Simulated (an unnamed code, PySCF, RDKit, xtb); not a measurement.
**ZrN2H4I2: ranking a sample of isomers**

Which of a sample of isomers of ZrN2H4I2 is the most stable in the gas at 298.15 K, and what are its properties? The sample is small against all isomers, and the most stable one of this formula need not be in it. One structure proposed beforehand is put among the starts (marked given), to see whether the search confirms or beats it.

Plan: many cheap relaxations first (GFN2-xTB), then density-functional screening, relaxation at PBE0-D4/def2-SVP, vibrations (at GFN2-xTB) and a final energy. The numbers are computed, not measured.

1 further run of the same task is left out (set aside as unsound or not needed).

## Step 1: Candidates

Isomers were drawn by moving bonds and hydrogen atoms under normal valences; this is a sample, not all of them. O–O, O–halogen and N–halogen bonds and N–N–N chains are not drawn. That gives 1 candidate.

| label | SMILES | spin |
| --- | --- | --- |
| c545 | [NH2][Zr]([NH2])([I])[I] | singlet |

Candidates are built by distance geometry, with a force field where one applies, in up to four conformers (letters a to d). 6 more come from a given structure, shaken or with two atoms exchanged.

## Step 2: Search with GFN2-xTB

All 10 starts are relaxed the same way. One of them, c767 (given structure shaken), in full:

Input file start.xyz:

```xyz
9
c767
I     -1.497632    -1.013643    -2.391970
I     -2.361271     1.683893    -0.128325
N      0.958163     0.934264    -0.244289
N     -0.032193    -1.403821     0.911735
Zr    -0.567274    -0.664957     0.436591
H      2.407604     0.611171    -1.347483
H      1.746819     1.876472     0.475013
H     -0.415809    -2.479168     0.807012
H     -0.772520    -0.842648     1.786267
```

Launch:

```console
xtb start.xyz --gfn 2 --opt
```

Standard output, cut to the lines that bear on the results:

```text
* xtb version 6.7.1
[...]
          :  # basis functions                  42          :
[...]
          :  # electrons                        32          :
[...]
          :  Hamiltonian                  GFN2-xTB          :
[...]
          :  net charge                          0          :
          :  unpaired electrons                  0          :
[...]
   *** convergence criteria satisfied after 21 iterations ***
[...]
   *** GEOMETRY OPTIMIZATION CONVERGED AFTER 36 ITERATIONS ***
[...]
   *** convergence criteria satisfied after 3 iterations ***
[...]
         ::                     SUMMARY                     ::
         :::::::::::::::::::::::::::::::::::::::::::::::::::::
         :: total energy             -17.249521374629 Eh    ::
         :: gradient norm              0.000485115166 Eh/a0 ::
         :: HOMO-LUMO gap              2.179034289591 eV    ::
         ::.................................................::
         :: SCC energy               -17.364003052240 Eh    ::
         :: -> isotropic ES            0.065352896240 Eh    ::
         :: -> anisotropic ES         -0.008416181471 Eh    ::
         :: -> anisotropic XC         -0.014097400227 Eh    ::
         :: -> dispersion             -0.006888479791 Eh    ::
         :: repulsion energy           0.114481677611 Eh    ::
         :: add. restraining           0.000000000000 Eh    ::
         :: total charge              -0.000000000000 e     ::
         :::::::::::::::::::::::::::::::::::::::::::::::::::::
[...]
        16        2.0000           -0.3935042             -10.7078 (HOMO)
        17                         -0.3134262              -8.5288 (LUMO)
[...]
     #   Z          covCN         q      C6AA      α(0)
     1  53          0.794    -0.277   392.404    34.197
     2  53          0.794    -0.277   392.418    34.198
     3   7          2.468    -0.558    35.244     8.816
     4   7          2.468    -0.558    35.246     8.816
     5  40          3.147     1.050   102.046    24.308
     6   1          0.875     0.154     1.370     1.833
     7   1          0.877     0.155     1.362     1.827
     8   1          0.877     0.155     1.366     1.830
     9   1          0.876     0.155     1.367     1.831
[...]
     #   Z sym  total        # sym  WBO       # sym  WBO       # sym  WBO
 ---------------------------------------------------------------------------
     1  53      1.137 --     5      0.991
     2  53      1.137 --     5      0.991
     3   7      2.961 --     5      0.990     6      0.911     7      0.911
     4   7      2.961 --     5      0.989     9      0.911     8      0.911
     5  40      4.204 --     2      0.991     1      0.991     3      0.990
                             4      0.989
     6   1      0.976 --     3      0.911
     7   1      0.976 --     3      0.911
     8   1      0.976 --     4      0.911
     9   1      0.976 --     4      0.911
 ---------------------------------------------------------------------------
[...]
molecular dipole:
                 x           y           z       tot (Debye)
 q only:        1.081      -0.301       0.750
   full:        3.094      -0.873       2.146       9.824
molecular quadrupole (traceless):
[...]
          | TOTAL ENERGY              -17.249521374629 Eh   |
          | GRADIENT NORM               0.000485115166 Eh/α |
          | HOMO-LUMO GAP               2.179034289591 eV   |
           -------------------------------------------------
[...]
```

## Step 3: The minima found

10 of the 10 relaxations converged; the search merged 7 into others by its test of bonds and energy. 3 distinct structures remain:

| label | start | SMILES after | spin | energy (kcal/mol) |
| --- | --- | --- | --- | --- |
| c756 | altered | [NH2][Zr]([NH2])([I])[I] | singlet | 0.0 |
| c418 | altered | [NH2][Zr]([NH2])([I])[I] | singlet | 0.0 |
| c459 | altered | [NH2][Zr]([NH2])([I])[I] | triplet | 65.3 |

GFN2-xTB has no spin polarisation, so it can't rank spin states and is rough for open shells.

## Step 4: Second filter: single points

A choice of the minima (the low ones first, few conformers of a pattern, up to a cap) and the lowest that fell apart get a single point at r2SCAN-D4/def2-SVP on the tight-binding geometry, and one at HF/STO-3G for comparison. The first, c756:

Input file input.yaml:

```yaml
crystal:
  periodic: [false, false, false]
  atoms:
    - {symbol: I, position_ang: [-1.358518, -0.806603, -2.546871]}
    - {symbol: I, position_ang: [-2.190113, 2.135896, 0.660383]}
    - {symbol: N, position_ang: [1.419462, 0.931392, -0.377193]}
    - {symbol: "N", position_ang: [-0.504036, -1.369516, 1.256438]}
    - {symbol: Zr, position_ang: [-0.384982, 0.116424, -0.080070]}
    - {symbol: H, position_ang: [2.153122, 0.530896, -0.969433]}
    - {symbol: H, position_ang: [1.884420, 1.590289, 0.254286]}
    - {symbol: H, position_ang: [-0.217234, -2.338566, 1.089271]}
    - {symbol: H, position_ang: [-0.530785, -1.246525, 2.273003]}
basis:
  gaussian:
    orbitals: def2-SVP
hamiltonian:
  xc: r2scan
  dispersion: d4
output:
  orbitals: {seedname: orbitals}
scf:
  lower_state_search: "off"
magnetization:
  spin_polarized: false
  initial_magnetization: 0
```

Launch:

```console
dft run input.yaml --threads 2 --pin off --max-ram 6090MiB --events-out events.jsonl --progress --plain --runs-dir runs
```

Standard output, cut to the lines that bear on the results:

```text
Warning: RAYON_NUM_THREADS=2 ignored (pool sized by the plan → 2); use --threads N
Functional definition: r2SCAN
  name "r2SCAN"
[...]
1486 factors; their error is unknown
[...]
mean field -20536.11323018 eV, -754.6882413315 hartree, gradient 5.7e-6 eV, S^2 0.000000; 0 other end points of the search recorded, 0 dependent functions left out
reference -20536.11325861 eV, -754.6882423766 hartree; 40, 40 occupied and 91, 91 virtual orbitals, 1486 factors
Total energy: -20536.18626463 eV, -754.6909252983 hartree
Checks for a lower state left out: stability, starts, cluster_reference, orbital_swaps, neighbouring_geometries, increment
```

It took 3.6 s on 2 threads of Arm Neoverse V2, shared host; peak memory 0.19 GiB.

Relative energies in kcal/mol, each column from its lowest structure that stays in one piece:

| label | SMILES | spin | GFN2-xTB | HF/STO-3G | r2SCAN-D4/def2-SVP |
| --- | --- | --- | --- | --- | --- |
| c418 | [NH2][Zr]([NH2])([I])[I] | singlet | 0.0 | 0.0 | 0.0 |
| c756 | [NH2][Zr]([NH2])([I])[I] | singlet | 0.0 | 0.5 | 0.6 |
| c459 | [NH2][Zr]([NH2])([I])[I] | triplet | 65.3 | 80.6 | 74.9 |

## Step 5: Relaxing the best candidates

3 candidates are relaxed at PBE0-D4/def2-SVP (chosen among the lowest in one piece, with other spins of them). The first, c756:

Input file input.yaml:

```yaml
crystal:
  periodic: [false, false, false]
  atoms:
    - {symbol: I, position_ang: [-1.358518, -0.806603, -2.546871]}
    - {symbol: I, position_ang: [-2.190113, 2.135896, 0.660383]}
    - {symbol: "N", position_ang: [1.419462, 0.931392, -0.377193]}
    - {symbol: N, position_ang: [-0.504036, -1.369516, 1.256438]}
    - {symbol: Zr, position_ang: [-0.384982, 0.116424, -0.080070]}
    - {symbol: H, position_ang: [2.153122, 0.530896, -0.969433]}
    - {symbol: H, position_ang: [1.884420, 1.590289, 0.254286]}
    - {symbol: H, position_ang: [-0.217234, -2.338566, 1.089271]}
    - {symbol: H, position_ang: [-0.530785, -1.246525, 2.273003]}
basis:
  gaussian:
    orbitals: def2-SVP
magnetization:
  spin_polarized: false
hamiltonian:
  xc: pbe0
  dispersion: d4
scf:
  lower_state_search: "off"
relax:
  f_tol: 0.006
```

Launch:

```console
dft run input.yaml --threads 2 --pin off --max-ram 6090MiB --events-out events.jsonl --progress --plain --runs-dir runs
```

Standard output, cut to the lines that bear on the results:

```text
Warning: RAYON_NUM_THREADS=2 ignored (pool sized by the plan → 2); use --threads N
[...]
Functional definition: PBE0
  name "PBE0"
[...]
1636 factors; integrals over basis functions are off by at most 5.6e-4 eV
[...]
mean field -20527.61721632 eV, -754.3760185811 hartree, gradient 9.2e-7 eV, S^2 0.000000; 0 other end points of the search recorded, 0 dependent functions left out
[...]
reference -20527.61727533 eV, -754.3760207495 hartree; 40, 40 occupied and 91, 91 virtual orbitals, 1636 factors
relax step   1: F+E_penalty+E_count = -20527.87883475 eV  Δ(F+E_penalty+E_count) = +0.000e0 eV  max|allowed force component| = 1.566e0 eV/Å  Δτ_max = 0.0000 Å  (18 SCF iters, accepted)
[...]
relax step   7: F+E_penalty+E_count = -20528.14048651 eV  Δ(F+E_penalty+E_count) = -4.644e-2 eV  max|allowed force component| = 7.784e-1 eV/Å  Δτ_max = 0.1963 Å  (20 SCF iters, accepted)
[...]
Atom 0 at    -1.136399    -1.084930    -2.530845 Å, force    -0.000040     0.000216     0.000569 eV/Å
Atom 1 at    -2.132806     2.163902     0.560064 Å, force    -0.000827     0.000396    -0.000117 eV/Å
Atom 2 at     1.390035     0.823459    -0.308655 Å, force    -0.003626     0.002581    -0.003177 eV/Å
Atom 3 at    -0.395939    -1.250480     1.297931 Å, force    -0.001803    -0.000399     0.004628 eV/Å
Atom 4 at    -0.471606     0.109530    -0.158432 Å, force     0.004322    -0.000845    -0.000569 eV/Å
Atom 5 at     1.657020     1.543071    -0.980464 Å, force    -0.001296    -0.001488     0.000924 eV/Å
Atom 6 at     2.209770     0.561529     0.233387 Å, force     0.002137    -0.002034     0.002233 eV/Å
Atom 7 at    -0.242158    -2.249762     1.167329 Å, force    -0.000730     0.004663     0.000239 eV/Å
Atom 8 at    -0.606582    -1.072633     2.279498 Å, force     0.001863    -0.003091    -0.004730 eV/Å
Dipole moment:     0.629777    -0.245778     0.462608 e Å
Checks for a lower state left out: stability, starts, cluster_reference, orbital_swaps, neighbouring_geometries, increment
```

It took 1.8 min on 2 threads of Arm Neoverse V2, shared host; peak memory 0.39 GiB.

Energy change by step (eV): 0.0000, -0.1055, -0.0730, -0.1517, -0.1832, -0.2152, -0.2617, -0.3349, -0.3740, -0.3757, -0.3874, -0.3872, -0.3903, -0.3929, -0.3966, -0.4040, -0.4085, -0.3797, -0.4096, -0.4104, -0.4106, -0.4111, -0.4112, -0.4112, -0.4112.

After the run. Bond lengths: I1–Zr5 2.738 Å, I2–Zr5 2.738 Å, N3–Zr5 1.999 Å, N4–Zr5 1.994 Å, N3–H6 1.020 Å, N3–H7 1.017 Å, N4–H8 1.019 Å, N4–H9 1.020 Å. Some angles: I1–Zr5–I2 114.0°, I1–Zr5–N3 108.5°, I1–Zr5–N4 110.2°, I2–Zr5–N3 108.5°, I2–Zr5–N4 110.1°, N3–Zr5–N4 105.3°, Zr5–N3–H6 123.0°, Zr5–N3–H7 128.2°, Zr5–N4–H8 125.5°, Zr5–N4–H9 125.2°.

## Step 6: After refinement

| label | spin | r2SCAN-D4/def2-SVP (kcal/mol) | PBE0-D4/def2-SVP, relaxed (kcal/mol) | time | note |
| --- | --- | --- | --- | --- | --- |
| c418 | singlet | 0.0 | 0.0 | 1.7 min | same minimum as c756 |
| c756 | singlet | 0.6 | 0.0 | 1.8 min |  |
| c459 | triplet | 74.9 | 72.8 | 3.8 min |  |

c418: Bond lengths: I1–Zr5 2.738 Å, I2–Zr5 2.738 Å, N3–Zr5 1.999 Å, N4–Zr5 1.994 Å, N3–H6 1.017 Å, N3–H7 1.020 Å, N4–H8 1.019 Å, N4–H9 1.019 Å. Some angles: I1–Zr5–I2 114.1°, I1–Zr5–N3 108.5°, I1–Zr5–N4 110.1°, I2–Zr5–N3 108.4°, I2–Zr5–N4 110.1°, N3–Zr5–N4 105.3°, Zr5–N3–H6 128.2°, Zr5–N3–H7 123.0°, Zr5–N4–H8 125.3°, Zr5–N4–H9 125.4°.

c756: Bond lengths: I1–Zr5 2.738 Å, I2–Zr5 2.738 Å, N3–Zr5 1.999 Å, N4–Zr5 1.994 Å, N3–H6 1.020 Å, N3–H7 1.017 Å, N4–H8 1.019 Å, N4–H9 1.020 Å. Some angles: I1–Zr5–I2 114.0°, I1–Zr5–N3 108.5°, I1–Zr5–N4 110.2°, I2–Zr5–N3 108.5°, I2–Zr5–N4 110.1°, N3–Zr5–N4 105.3°, Zr5–N3–H6 123.0°, Zr5–N3–H7 128.2°, Zr5–N4–H8 125.5°, Zr5–N4–H9 125.2°.

c459: Bond lengths: I1–Zr5 2.758 Å, I2–Zr5 2.758 Å, N3–Zr5 2.130 Å, N4–Zr5 2.130 Å, N3–H6 1.021 Å, N3–H7 1.024 Å, N4–H8 1.024 Å, N4–H9 1.021 Å. Some angles: I1–Zr5–I2 118.8°, I1–Zr5–N3 129.1°, I1–Zr5–N4 100.4°, I2–Zr5–N3 100.3°, I2–Zr5–N4 129.1°, N3–Zr5–N4 74.5°, Zr5–N3–H6 128.9°, Zr5–N3–H7 121.7°, Zr5–N4–H8 121.8°, Zr5–N4–H9 128.9°.

## Step 7: Are they minima? Harmonic frequencies

The lowest few go on as finalists. In this search the thermal terms come from GFN2-xTB at its own nearest minimum. The first, c756:

Input file start.xyz:

```xyz
9
c756
I     -1.136399    -1.084930    -2.530845
I     -2.132806     2.163902     0.560064
N      1.390035     0.823459    -0.308655
N     -0.395939    -1.250480     1.297931
Zr    -0.471606     0.109530    -0.158432
H      1.657020     1.543071    -0.980464
H      2.209770     0.561529     0.233387
H     -0.242158    -2.249762     1.167329
H     -0.606582    -1.072633     2.279498
```

Launch:

```console
xtb start.xyz --gfn 2 --ohess tight
```

Standard output, cut to the lines that bear on the results:

```text
* xtb version 6.7.1
[...]
          :  # basis functions                  42          :
[...]
          :  # electrons                        32          :
[...]
          :  Hamiltonian                  GFN2-xTB          :
[...]
          :  net charge                          0          :
          :  unpaired electrons                  0          :
[...]
   *** convergence criteria satisfied after 17 iterations ***
[...]
   *** GEOMETRY OPTIMIZATION CONVERGED AFTER 13 ITERATIONS ***
[...]
   *** convergence criteria satisfied after 3 iterations ***
[...]
         ::                     SUMMARY                     ::
         :::::::::::::::::::::::::::::::::::::::::::::::::::::
         :: total energy             -17.248486620417 Eh    ::
         :: gradient norm              0.000327676072 Eh/a0 ::
         :: HOMO-LUMO gap              2.256707848113 eV    ::
         ::.................................................::
         :: SCC energy               -17.363705175055 Eh    ::
         :: -> isotropic ES            0.064987277510 Eh    ::
         :: -> anisotropic ES         -0.008949461775 Eh    ::
         :: -> anisotropic XC         -0.014686822799 Eh    ::
         :: -> dispersion             -0.006906114014 Eh    ::
         :: repulsion energy           0.115218554638 Eh    ::
         :: add. restraining           0.000000000000 Eh    ::
         :: total charge               0.000000000000 e     ::
         :::::::::::::::::::::::::::::::::::::::::::::::::::::
[...]
        16        2.0000           -0.3953670             -10.7585 (HOMO)
        17                         -0.3124343              -8.5018 (LUMO)
[...]
molecular dipole:
                 x           y           z       tot (Debye)
 q only:        1.043      -0.331       0.681
   full:        3.022      -1.096       2.119       9.787
molecular quadrupole (traceless):
[...]
          | TOTAL ENERGY              -17.248486620417 Eh   |
          | TOTAL ENTHALPY            -17.192345374003 Eh   |
          | TOTAL FREE ENERGY         -17.243553956919 Eh   |
          | GRADIENT NORM               0.000327652396 Eh/α |
[...]
```

## Step 8: Thermal terms of the finalists

As xtb prints them, at 298.15 K, with its own treatment of low modes:

| label | SMILES | spin | lowest mode (cm⁻¹) | zero-point (kcal/mol) | G − E (kcal/mol) |
| --- | --- | --- | --- | --- | --- |
| c756 | [NH2][Zr]([NH2])([I])[I] | singlet | 109i | 28.2 | 3.1 |
| c459 | [NH2][Zr]([NH2])([I])[I] | triplet | 28 | 28.8 | 4.1 |

c756 keeps an imaginary mode, so the thermal terms were not taken at a true minimum.

## Step 9: The final energy

Single points at CCSD(T)/def2-SVP + MP2/def2-TZVPP - MP2/def2-SVP on the refined geometries decide the order.

c756, CCSD(T)/def2-SVP:

Input file input.yaml:

```yaml
basis:
  gaussian:
    orbitals: def2-SVP
crystal:
  periodic: [false, false, false]
  atoms:
    - {symbol: I, position_ang: [-1.136399, -1.084930, -2.530845]}
    - {symbol: I, position_ang: [-2.132806, 2.163902, 0.560064]}
    - {symbol: N, position_ang: [1.390035, 0.823459, -0.308655]}
    - {symbol: "N", position_ang: [-0.395939, -1.250480, 1.297931]}
    - {symbol: Zr, position_ang: [-0.471606, 0.109530, -0.158432]}
    - {symbol: H, position_ang: [1.657020, 1.543071, -0.980464]}
    - {symbol: H, position_ang: [2.209770, 0.561529, 0.233387]}
    - {symbol: H, position_ang: [-0.242158, -2.249762, 1.167329]}
    - {symbol: H, position_ang: [-0.606582, -1.072633, 2.279498]}
correlation:
  method: ccsd_t
  frozen_orbitals: {I: 4, "N": 1, H: 0, Zr: 0}
```

Launch:

```console
dft run input.yaml --threads 2 --pin off --max-ram 6090MiB --events-out events.jsonl --progress --plain --runs-dir runs
```

Standard output, cut to the lines that bear on the results:

```text
Warning: RAYON_NUM_THREADS=2 ignored (pool sized by the plan → 2); use --threads N
Functional definition: HF
  name "HF"
[...]
1492 factors; integrals over basis functions are off by at most 1.3e-3 eV
[...]
mean field -20441.35712947 eV, -751.2060188584 hartree, gradient 2.5e-6 eV, S^2 0.000000; 0 other end points of the search recorded, 0 dependent functions left out
10 core orbitals not correlated: weight in the atoms' cores, before any rotation towards them, 1.000 or more for the frozen orbitals, at most 0.000 for the correlated occupied ones
reference -20441.35712947 eV, -751.2060188584 hartree; 30, 30 occupied and 91, 91 virtual orbitals, 1492 factors
second order -22.73135319 eV of doubles, -0.00000000 eV of singles
cycle   1  -22.60290147 eV  change    1.3e-1 eV  update   1.7e-1
[...]
cycle  10  -23.37244309 eV  change    1.5e-5 eV  update   3.3e-5
perturbative correction -0.83396577 eV, -0.0306476766 hartree
Total energy: -20465.56353832 eV, -752.0955879760 hartree
```

It took 66 s on 2 threads of Arm Neoverse V2, shared host; peak memory 1.2 GiB.

## Step 10: c756 at MP2/def2-TZVPP

input.yaml: that of step 9 with these lines changed.

```diff
@@ -1,4 +1 @@
-basis:
-  gaussian:
-    orbitals: def2-SVP
 crystal:
@@ -9,3 +6,3 @@
     - {symbol: N, position_ang: [1.390035, 0.823459, -0.308655]}
-    - {symbol: "N", position_ang: [-0.395939, -1.250480, 1.297931]}
+    - {symbol: N, position_ang: [-0.395939, -1.250480, 1.297931]}
     - {symbol: Zr, position_ang: [-0.471606, 0.109530, -0.158432]}
@@ -15,4 +12,7 @@
     - {symbol: H, position_ang: [-0.606582, -1.072633, 2.279498]}
+basis:
+  gaussian:
+    orbitals: def2-TZVPP
 correlation:
-  method: ccsd_t
+  method: mp2
   frozen_orbitals: {I: 4, "N": 1, H: 0, Zr: 0}
```

Launch:

```console
dft run input.yaml --threads 2 --pin off --max-ram 6090MiB --events-out events.jsonl --progress --plain --runs-dir runs
```

Standard output:

```text
Warning: RAYON_NUM_THREADS=2 ignored (pool sized by the plan → 2); use --threads N
Functional definition: HF
  name "HF"
  exchange = exact_x
  correlation = 0
2021 factors; integrals over basis functions are off by at most 1.0e-3 eV
mean field evaluation 1: about -20439.2598 eV, gradient 5.6e1 eV
mean field evaluation 2: about -20439.3522 eV, gradient 5.6e1 eV
mean field evaluation 4: about -20445.8320 eV, gradient 5.7e0 eV
mean field evaluation 8: about -20445.9350 eV, gradient 5.5e-1 eV
mean field -20445.93618342 eV, -751.3742959875 hartree, gradient 2.1e-6 eV, S^2 0.000000; 0 other end points of the search recorded, 0 dependent functions left out
10 core orbitals not correlated: weight in the atoms' cores, before any rotation towards them, 1.000 or more for the frozen orbitals, at most 0.000 for the correlated occupied ones
reference -20445.93618342 eV, -751.3742959875 hartree; 30, 30 occupied and 234, 234 virtual orbitals, 2021 factors
second order -48.45634628 eV of doubles, -0.00000000 eV of singles
Total energy: -20494.39252971 eV, -753.1550338685 hartree
```

It took 11 s on 2 threads of Arm Neoverse V2, shared host; peak memory 0.9 GiB.

(Part 1 of 2 ends here.)
